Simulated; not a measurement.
# Ge2Sb2Te: from a guess to a relaxed structure

Where does this trial cell of Ge2Sb2Te go when cell and atoms are let free?

Computed with an electronic-structure code (DFT PBE, scalar-relativistic, plane waves, PAW, unless a step's input says otherwise).

### 1 The structure to begin with

The structure is orthorhombic, space group Fmmm (No. 69). Conventional cell: a = 6.057 Å, b = 6.124 Å, c = 13.499 Å, α = 90.00°, β = 90.00°, γ = 90.00°. Ge (site symmetry mm2) is surrounded by 4 Sb at 2.62 Å and 4 Te at 3.56 to 3.59 Å. Sb (site symmetry 222) has 4 Ge at 2.62 Å in its first shell of neighbours. Around Te (site symmetry mmm) lie 8 Ge at 3.56 to 3.59 Å and 8 Sb at 4.00 Å.

Coordinates:

```cif
data_structure
_symmetry_space_group_name_H-M 'Fmmm'
_symmetry_Int_Tables_number 69
_cell_length_a 6.0572
_cell_length_b 6.1239
_cell_length_c 13.4992
_cell_angle_alpha 90.000
_cell_angle_beta 90.000
_cell_angle_gamma 90.000
_cell_volume 500.73
loop_
_atom_site_label
_atom_site_type_symbol
_atom_site_symmetry_multiplicity
_atom_site_Wyckoff_symbol
_atom_site_fract_x
_atom_site_fract_y
_atom_site_fract_z
_atom_site_occupancy
Ge1 Ge 8 i 0.00000 0.00000 0.36120 1
Sb1 Sb 8 f 0.75000 0.25000 0.25000 1
Te1 Te 4 a 0.00000 0.00000 0.00000 1
```

Recipe of the guess: species swapped into a database cell of SrFe2As2 (Fmmm, No. 69), with Te on the Sr sites, Sb on the Fe sites and Ge on the As sites. Its size is a rough estimate.

### 2 A first look at the guess

File input.yaml:

```yaml
crystal:
  lattice:
    - [0.0, 3.06195063, 6.74959692]
    - [3.02857723, 0.0, 6.74959692]
    - [3.02857723, 3.06195063, 0.0]
  atoms:
    - { symbol: Ge, position: [0.3612, 0.3612, 0.6388] }
    - { symbol: Ge, position: [0.6388, 0.6388, 0.3612] }
    - { symbol: Sb, position: [0.75, 0.75, 0.75] }
    - { symbol: Sb, position: [0.25, 0.25, 0.25] }
    - { symbol: Te, position: [0.0, 0.0, 0.0] }
basis:
  ecutwfc: 420
kpoints:
  mp_grid: { grid: [4, 4, 4] }
hamiltonian:
  xc: pbe
scf:
  occupations: { method: gaussian, width: 0.1 }
  lower_state_search: "off"
output:
  forces: true
  stress: true
  eigenvalues: true
```

On the command line:

```
dft run input.yaml --threads 1 --pin off --max-ram 2560MiB --backend cpu --events-out ev --progress --plain --runs-dir out
```

The program printed (excerpt; [...] marks lines left out):

```text
Warning: RAYON_NUM_THREADS=1 ignored (pool sized by the plan → 1); use --threads N
[...]
Pseudopotentials: kind: paw
Pseudopotential: Ge, paw, valence charge 14, recommended cutoff 420 eV (normal), Ge.paw
Pseudopotential: Sb, paw, valence charge 15, recommended cutoff 420 eV (normal), Sb.paw
Pseudopotential: Te, paw, valence charge 16, recommended cutoff 420 eV (normal), Te.paw
Functional definition: PBE
[...]
Crystal: 5 atoms, lattice volume = 125.183 Å³
Basis set: ecut = 420 eV, 2443 PW (Γ), exchange–correlation on 100×100×60 points (8 copies of the dense FFT grid, shifted against one another)
Bands: 45, of which v1, the nominal top of the filled ones, is band 37 counted from 1 (36 counted from 0)
[...]
SCF converged after 8 iterations
Free energy (F): -28535.273960 eV
[...]
E sigma→0 (E₀):  -28535.263296 eV
Entropy (-TS):   -0.021329 eV (-4.266 meV/atom)
Fermi energy:    10.245466 eV
[...]
--- Forces (eV/Å), atoms counted from 1 ---
  atom   1  Ge     0.00000000     0.00000000     3.56030245
  atom   2  Ge     0.00000000    -0.00000000    -3.56030245
  atom   3  Sb     0.00000000    -0.00000000     0.00000000
  atom   4  Sb     0.00000000     0.00000000    -0.00000000
  atom   5  Te     0.00000000     0.00000000     0.00000000
[...]
--- Stress (GPa, compression-positive) ---
       17.236693       0.000000      -0.000000
        0.000000      17.885158       0.000000
       -0.000000       0.000000      10.538106
  P = ⅓ Tr σ = 15.2200 GPa (152.200 kbar)
--- Band table (eV; the first three rows and the last of 18) ---
[...]
```

Run time: 14 s. Hardware: 1 thread of AMD EPYC (Zen 3), shared host; peak memory 0.47 GiB.

The probe gives pressure 15.2 GPa, largest force 3.56 eV/Å, gap on this mesh none (metal). A cheap, loose relaxation comes first.

(Part 1 of 3 ends here.)
